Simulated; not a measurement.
# Ta3Be2: one candidate structure, part 3 of 3

Aim: relax Ta3Be2 from this start, A-type sesquioxide type (P-3m1, No. 164), and see where it ends.

DFT PBE, scalar-relativistic, plane waves, PAW. Earlier steps stand in the parts before.

### Step 5. Variant: xc_grid 1, occupations.method cold, occupations.width 0.15

The input, input.yaml:

```yaml
crystal:
  lattice:
    - [4.1264197753, 0.0, 0.0]
    - [-2.0632098876, 3.5735843521, 0.0]
    - [0.0, 0.0, 5.1362924029]
  atoms:
    - { symbol: Ta, position: [0.0, 0.0, 0.0] }
    - { symbol: Ta, position: [0.3333333333, 0.6666666667, 0.6537835642] }
    - { symbol: Ta, position: [0.6666666667, 0.3333333333, 0.3462164358] }
    - { symbol: Be, position: [0.3333333333, 0.6666666667, 0.1658202966] }
    - { symbol: Be, position: [0.6666666667, 0.3333333333, 0.8341797034] }
basis:
  ecutwfc: 420
  xc_grid: 1
kpoints:
  mp_grid: { grid: [12, 12, 8] }
hamiltonian:
  xc: pbe
scf:
  occupations: { method: cold, width: 0.15 }
output:
  forces: true
  eigenvalues: true
  stress: true
```

Run with:

```console
dft run input.yaml --threads 1 --pin off --max-ram 2560MiB --backend cpu --events-out ev --progress --plain --runs-dir out
```

Standard output, shortened:

```text
Warning: RAYON_NUM_THREADS=1 ignored (pool sized by the plan → 1); use --threads N
[...]
Pseudopotentials: kind: paw
Pseudopotential: Ta, paw, valence charge 13, recommended cutoff 420 eV (normal), Ta.paw
Pseudopotential: Be, paw, valence charge 2, recommended cutoff 420 eV (normal), Be.paw
Functional definition: PBE
[...]
Crystal: 5 atoms, lattice volume = 75.740 Å³
Basis set: ecut = 420 eV, 1445 PW (Γ)
[...]
  atom   2  Ta    -0.00000000    -0.00000000    -0.00195966
  atom   3  Ta    -0.00000000     0.00000000     0.00195966
  atom   4  Be    -0.00000000    -0.00000000     0.00298159
  atom   5  Be     0.00000000     0.00000000    -0.00298159
[...]
--- Stress (GPa, compression-positive) ---
       -0.046178       0.000000      -0.000000
        0.000000      -0.046178      -0.000000
       -0.000000      -0.000000       0.059130
  P = ⅓ Tr σ = -0.0111 GPa (-0.111 kbar)
--- Band table (eV; the first three rows and the last of 131) ---
[... band rows left out ...]
[...]
```

It took 13 s on 1 thread of Arm Neoverse V1, shared host; peak memory 0.45 GiB.

```tsv
run	ending	energy change	pressure (GPa)	gap (eV)	force (eV/Å)	cycles	time
step 4	converged	0	0.0	0.00	0.00	-	1.8 min
variant	converged	+0.2 meV/atom (σ→0)	0.0	0.00	0.00	7	13 s
```

Changing the numerical grids and smearing hardly moves the energy: +0.2 meV/atom.

### Step 6. Results

What follows sums up all 3 parts. Changes of volume or cell count from the first structure of part 1.

Formation energies count from the elements, computed with the same settings in runs not shown here.

| quantity | value |
| --- | --- |
| cell | a = 4.126 Å, b = 4.126 Å, c = 5.136 Å, α = 90.00°, β = 90.00°, γ = 120.00° |
| space group | P-3m1 (No. 164) |
| volume | 15.15 Å³/atom |
| gap on the mesh | none (metal) |
| formation energy from the elements | +0.275 eV/atom |

In words: The space group stayed P-3m1, and from the first guess the volume went from 13.97 to 15.15 Å³/atom. The formation energy of +0.28 eV/atom is positive, so the elements lie lower than this structure; another structure of the compound can lie lower. The runs treat Ta without spin-orbit coupling.
